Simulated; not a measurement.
# YbP (WC type): the equilibrium volume, part 2 of 2

Aim: the volume at which the pressure of YbP (WC type) vanishes. The cell was built by placing the elements on the sites of a structure type; the runs don't test whether it is the stable form.

DFT r²SCAN, scalar-relativistic, plane waves, PAW (the target; the first runs use scalar-relativistic PBE). Earlier steps stand in the parts before.

**4. Next volume: 23.395 Å³/atom, shape and atoms relaxed**

The input, input.yaml:

```yaml
crystal:
  lattice:
    - [4.05831325, 0.0, 0.0]
    - [-2.029156625, 3.514602371, 0.0]
    - [0.0, 0.0, 3.2803716275]
  atoms:
    - { symbol: Yb, position: [0.0, 0.0, 0.0], spin: 0.41 }
    - { symbol: P, position: [0.6666666667, 0.3333333333, 0.5] }
basis:
  ecutwfc: 500
  ecutrho_ratio: 4
kpoints:
  mp_grid: { grid: [10, 10, 10] }
hamiltonian:
  xc: r2scan
scf:
  occupations: { method: gaussian, width: 0.05 }
output:
  forces: true
  stress: true
  eigenvalues: true
  populations: true
magnetization:
  spin_polarized: true
relax:
  f_tol: 0.01
  max_steps: 40
  cell: { stress_tol: 0.1, fix: [volume] }
```

On the command line:

```
dft run input.yaml --threads 2 --pin off --max-ram 2662MiB --backend cpu --events-out ev --progress --plain --runs-dir out
```

The log of the run (excerpt; [...] marks lines left out):

```text
Warning: where an SCF of this run starts from atoms to list the orders of its open shells, Yb (site 0, from 0) starts with 0.44 μB on its 4f shell, in the place of the 0.41 μB that the deck gives it: an open f shell starts with all that it can hold by Hund's first rule. To start from [...]
Warning: RAYON_NUM_THREADS=2 ignored (pool sized by the plan → 2); use --threads N
Yb: projections on atomic orbitals take those of the free atom [Kr 4d10] 4f14 5s2 5p6 5d0 6s2, of charge +0.00 (hamiltonian.pseudopotentials.projection_atoms); the dataset's partial waves leave at most 1.5e-4 of an orbital's norm unspanned inside its sphere
[...]
Pseudopotentials: kind: paw
Pseudopotential: Yb, paw, valence charge 24, recommended cutoff 500 eV (meta_gga), Yb.paw
Pseudopotential: P, paw, valence charge 5, recommended cutoff 500 eV (meta_gga), P.paw
Functional definition: r2SCAN
[...]
Crystal: 2 atoms, lattice volume = 46.789 Å³
[...]
--- Stress (GPa, compression-positive) ---
        0.169670       0.000000       0.000000
        0.000000       0.169670       0.000000
        0.000000       0.000000       0.045865
  P = ⅓ Tr σ = 0.1284 GPa (1.284 kbar)
--- Band table (eV; the first three rows and the last of 168) ---
  k-point 0 ↑: bands = ["-42.4732", "-14.0469", "-14.0469", "-13.8081", "-0.5490", "9.0866", "9.0866", "9.7586", "9.7586", "9.8326", "9.8385", "9.8514", "9.8980", "9.8980", "11.6988", "12.4549", "14.2062", "16.5785", "16.5785"]
[...]
--- Relaxed structure (2 steps of the walk, 2 accepted, 1 SCFs on fresh bases) ---
  F+E_penalty+E_count = -14567.35449308 eV   max|allowed force component| = 3.701e-17 eV/Å   (the final SCF, on the basis selected at the relaxed cell)
  cell:  # Å, volume = 46.7891 Å³
    - [4.053296680412246, 0.0, 0.0]
    - [-2.026648340206123, 3.510257894312141, 0.0]
    - [0.0, 0.0, 3.288496567440389]
  atoms:
    - { symbol: Yb, position: [-3.7007434155248937e-17, -4.968347194310164e-33, 0.0] }
    - { symbol: P, position: [0.6666666666666666, 0.3333333333333332, 0.4999999999999999] }
--- Löwdin populations: 2 sites ---
  site symbol       q [e]    m [muB]
     0     Yb     23.8272     0.3474
     1      P      5.1194     0.0468
  spilling = 0.001839 (of n_electrons = 29.000000)
```

It took 1.8 min on 2 threads of Arm Neoverse V2, shared host; peak memory 0.61 GiB.

Step by step:

```csv
step,energy from step 1 (meV/atom),largest force component (eV/Å),pressure (GPa),volume (Å³/atom)
1,0.0,0.000,0.15,23.395
2,0.0,0.000,0.13,23.395
3,0.0,0.000,0.13,23.395
```

Step 1 is the start. Step 3 repeats the geometry before it on a plane-wave basis chosen anew for the final cell, which leaves the energy as it was. The run keeps the 12 symmetry operations that it found, so it can't reach a distortion that breaks them.

In short: volume 23.395 Å³/atom, pressure 0.13 GPa, a metal on this mesh, spin moments in the atoms' spheres Yb 0.36 μB.

**5. Next volume: 23.443 Å³/atom, shape and atoms relaxed**

Edit input.yaml of step 4 so:

```diff
@@ -2,7 +2,7 @@
   lattice:
-    - [4.05831325, 0.0, 0.0]
-    - [-2.029156625, 3.514602371, 0.0]
-    - [0.0, 0.0, 3.2803716275]
+    - [4.0561076893, 0.0, 0.0]
+    - [-2.0280538446, 3.5126922994, 0.0]
+    - [0.0, 0.0, 3.2907771784]
   atoms:
-    - { symbol: Yb, position: [0.0, 0.0, 0.0], spin: 0.41 }
+    - { symbol: Yb, position: [0.0, 0.0, 0.0], spin: 0.4 }
     - { symbol: P, position: [0.6666666667, 0.3333333333, 0.5] }
```

On the command line:

```
dft run input.yaml --threads 2 --pin off --max-ram 2662MiB --backend cpu --events-out ev --progress --plain --runs-dir out
```

The log of the run (excerpt; [...] marks lines left out):

```text
Warning: where an SCF of this run starts from atoms to list the orders of its open shells, Yb (site 0, from 0) starts with 0.44 μB on its 4f shell, in the place of the 0.40 μB that the deck gives it: an open f shell starts with all that it can hold by Hund's first rule. To start from [...]
Warning: RAYON_NUM_THREADS=2 ignored (pool sized by the plan → 2); use --threads N
Yb: projections on atomic orbitals take those of the free atom [Kr 4d10] 4f14 5s2 5p6 5d0 6s2, of charge +0.00 (hamiltonian.pseudopotentials.projection_atoms); the dataset's partial waves leave at most 1.5e-4 of an orbital's norm unspanned inside its sphere
[...]
[... 4 set-up lines as earlier in the session ...]
[...]
Crystal: 2 atoms, lattice volume = 46.887 Å³
[...]
        0.000000       0.000000       0.009580
  P = ⅓ Tr σ = 0.0112 GPa (0.112 kbar)
--- Band table (eV; the first three rows and the last of 168) ---
  k-point 0 ↑: bands = ["-42.5597", "-14.1783", "-14.1783", "-13.7673", "-0.5621", "9.0454", "9.0454", "9.3536", "9.5618", "9.7737", "9.7737", "9.8691", "9.8701", "9.8701", "11.6688", "12.4694", "14.1582", "16.5265", "16.5265"]
[...]
--- Relaxed structure (3 steps of the walk, 3 accepted, 1 SCFs on fresh bases) ---
  F+E_penalty+E_count = -14567.35747896 eV   max|allowed force component| = 1.850e-17 eV/Å   (the final SCF, on the basis selected at the relaxed cell)
  cell:  # Å, volume = 46.8865 Å³
    - [4.061106389253157, -2.8903017645918685e-11, 9.238072772532697e-20]
    - [-2.0305531946015476, 3.51702130057898, -4.619036386209485e-20]
    - [7.494978284853817e-20, -7.03044690873999e-34, 3.282681116631655]
  atoms:
    - { symbol: Yb, position: [-3.700743415524894e-17, 1.315865857968437e-33, -1.950835967694453e-35] }
    - { symbol: P, position: [0.6666666666666666, 0.3333333333333333, 0.5] }
--- Löwdin populations: 2 sites ---
  site symbol       q [e]    m [muB]
     0     Yb     23.8186     0.3579
     1      P      5.1269     0.0372
  spilling = 0.001879 (of n_electrons = 29.000000)
```

It took 2 min on 2 threads of Arm Neoverse V2, shared host; peak memory 0.61 GiB.

The steps of the relaxation:

```csv
step,energy from step 1 (meV/atom),largest force component (eV/Å),pressure (GPa),volume (Å³/atom)
1,0.0,0.000,-0.02,23.443
2,0.0,0.000,0.03,23.443
3,-0.1,0.000,0.01,23.443
4,-0.1,0.000,0.01,23.443
```

Step 1 is the start. Step 4 repeats the geometry before it on a plane-wave basis chosen anew for the final cell, which leaves the energy as it was.

Result: volume 23.443 Å³/atom, pressure 0.01 GPa, no gap, spin moments in the atoms' spheres Yb 0.37 μB.

**6. The volume search in one table**

```csv
step,level,mesh,relaxed,volume (Å³/atom),pressure (GPa)
2,PBE,6×6×6,all,23.489,0.08
3,r²SCAN,10×10×10,"shape, atoms",23.489,-0.12
4,r²SCAN,10×10×10,"shape, atoms",23.395,0.13
5,r²SCAN,10×10×10,"shape, atoms",23.443,0.01
```

The cell before and after:

| cell as typed | before | after | change |
| --- | --- | --- | --- |
| a (Å) | 3.741 | 4.061 | +8.6 % |
| b (Å) | 3.741 | 4.061 | +8.6 % |
| c (Å) | 3.651 | 3.283 | -10.1 % |
| volume (Å³/atom) | 22.126 | 23.443 | +6.0 % |
| shortest distance (Å) | 2.828 | 2.862 | +1.2 % |
| space group | P-6m2 | P-6m2 | same |

**7. Results**

What follows sums up all 2 parts. Changes of volume or cell count from the first structure of part 1.

| quantity | value |
| --- | --- |
| volume | 23.443 Å³/atom |
| pressure | 0.01 GPa |
| conventional cell | a = 4.061 Å, b = 4.061 Å, c = 3.283 Å, α = 90.00°, β = 90.00°, γ = 120.00° |
| gap on the mesh | none (metal) |
| spin moments in spheres | Yb 0.37 μB |

In words: From the first run shown, the volume went from 22.13 to 23.44 Å³/atom (+6.0 %) in 4 runs, where the pressure is zero within 0.01 GPa. The shape changed strongly (edges by +9, +9, -10 %), so the end may no longer be the structure type named at the start. No U acts on the 4f shell, so its levels can lie too near the Fermi level. Spin–orbit coupling is left out, though the cell holds Yb; it splits the 4f levels.
